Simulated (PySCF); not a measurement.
# C4H6N6Ni−: ligand-field states, spin distribution

Computed with PySCF 2.14.0 and routines of our own; the level stands in each step. Atoms count from 0.

### Step 1. The system as given

17 atoms, charge -1, states of the metal's open shell are computed; geometry from: GFN2-xTB, shaken.

### Step 2. Geometry optimisation at B3LYP-D3(BJ)/def2-SVP

The job: settings as JSON, then the geometry in Å.

```
{"job": {"xc": "B3LYP", "basis": "def2-SVP", "d3": "d3bj", "grid": 1, "maxiter": 40, "kind": "geom"}, "charge": -1, "metal": "Ni", "open_shell": "d7"}
Ni     0.001080     0.004510    -0.005730
N     -0.018720    -0.004550     2.354640
H     -0.444100     0.871400     2.699640
H      0.941020    -0.033010     2.711120
H     -0.517730    -0.817310     2.708280
N      0.014540    -0.020430    -2.375750
H      0.466590     0.799760    -2.736810
H     -0.956630    -0.002470    -2.699230
H      0.468160    -0.839440    -2.746820
C      1.853030    -0.016720     0.008550
N      2.991360    -0.026440     0.019440
C     -1.871530     0.027200    -0.021490
N     -3.012960     0.028680    -0.042340
C      0.010690     1.862350    -0.001420
N      0.003350     3.015210     0.021670
C     -0.033940    -1.847830     0.003750
N     -0.030170    -2.984060     0.013590
```

The run is started by

```sh
> OMP_NUM_THREADS=1 python lf_run.py task.json out
```

This one command runs all jobs of the session in turn.

**Question.** How long does this first job take on 1 thread of Arm Neoverse V2, shared host, and how much memory does it need?

About 7.7 min, with a peak of 0.84 GiB.
